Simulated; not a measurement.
A first try at the interaction energy of a dimer with the counterpoise correction of BFH₃P, SMILES FBP, using the program through its Python package.

The script, `bfh3p_dimer.py`:
```python
"""Interaction energy of two BFH3P molecules, with the counterpoise correction."""

import dft as az

FIRST = [
    ("F", (1.9333, -0.7225, -0.5949)),
    ("B", (0.8261, -0.0491, 0.0424)),
    ("P", (-0.9772, -0.383, -0.5539)),
    ("H", (1.0253, 0.706, 0.9286)),
    ("H", (-1.32, 1.0274, -0.6141)),
    ("H", (-1.4875, -0.5788, 0.792)),
]
SECOND = [
    ("F", (-4.9902, 4.2491, 0.8957)),
    ("B", (-4.1015, 3.1465, 0.613)),
    ("P", (-2.6348, 3.3818, -0.6168)),
    ("H", (-4.2732, 2.1009, 1.135)),
    ("H", (-2.9284, 2.1622, -1.3493)),
    ("H", (-1.6657, 2.7643, 0.2719)),
]

def energy(atoms, ghosts=()):
    molecule = az.Crystal.molecule()
    for symbol, xyz in atoms:
        molecule = molecule.atom(symbol, xyz)
    calc = (
        molecule.calculation()
        .basis(gaussian="def2-SVPD")
        .functional("pbe")
    )
    deck = calc.input()
    if ghosts:
        deck = deck.set(az.key.basis.gaussian.ghost_atoms, [{"symbol": s, "position_ang": list(xyz)} for s, xyz in ghosts])
    return az.Session.from_dict(deck).execute().report["free_energy_ev"]

# ghost atoms carry the functions of the partner
both = energy(FIRST + SECOND)
alone = energy(FIRST) + energy(SECOND)
ghosted = energy(FIRST, SECOND) + energy(SECOND, FIRST)
print(f"dimer {both:.6f} eV")
print(f"interaction, uncorrected   {(both - alone):8.3f} eV")
print(f"interaction, counterpoise  {(both - ghosted):8.3f} eV")
print(f"basis-set superposition    {(alone - ghosted):8.3f} eV")
```

`python bfh3p_dimer.py` gives:
```text
Traceback (most recent call last):
  File "bfh3p_dimer.py", line 37, in <module>
    both = energy(FIRST + SECOND)
  File "bfh3p_dimer.py", line 34, in energy
    return az.Session.from_dict(deck).execute().report["free_energy_ev"]
           ^^^^^^^^^^^^^^^^^^^^^^^^^^^^^^^^^^
AttributeError: 'dft.Session' object has no attribute 'execute'
```

Find the fault and give the corrected script.

The fault: a session has to be planned before it's executed. Mended:

```diff
--- before
+++ after
@@ -33,3 +33,3 @@
         deck = deck.set(az.key.basis.gaussian.ghost_atoms, [{"symbol": s, "position_ang": list(xyz)} for s, xyz in ghosts])
-    return az.Session.from_dict(deck).execute().report["free_energy_ev"]
+    return az.Session.from_dict(deck).plan().execute().report["free_energy_ev"]
```

After the fix:

Output of `python bfh3p_dimer.py`:
```text
dimer -25435.735079 eV
interaction, uncorrected      0.081 eV
interaction, counterpoise     0.107 eV
basis-set superposition       0.026 eV
```

Total energies depend on the basis set; only differences at equal settings carry meaning. The dimer is a generated trial pose of unrelaxed monomers, not a minimum, so the figure is no binding energy, and the basis set is small. This level lacks the dispersion part of the attraction (electrostatics and induction are there), which can decide the sign where the interaction is weak. Finished in 16 s on 1 thread of Arm Neoverse V2 (shared host), peak memory 0.29 GiB.
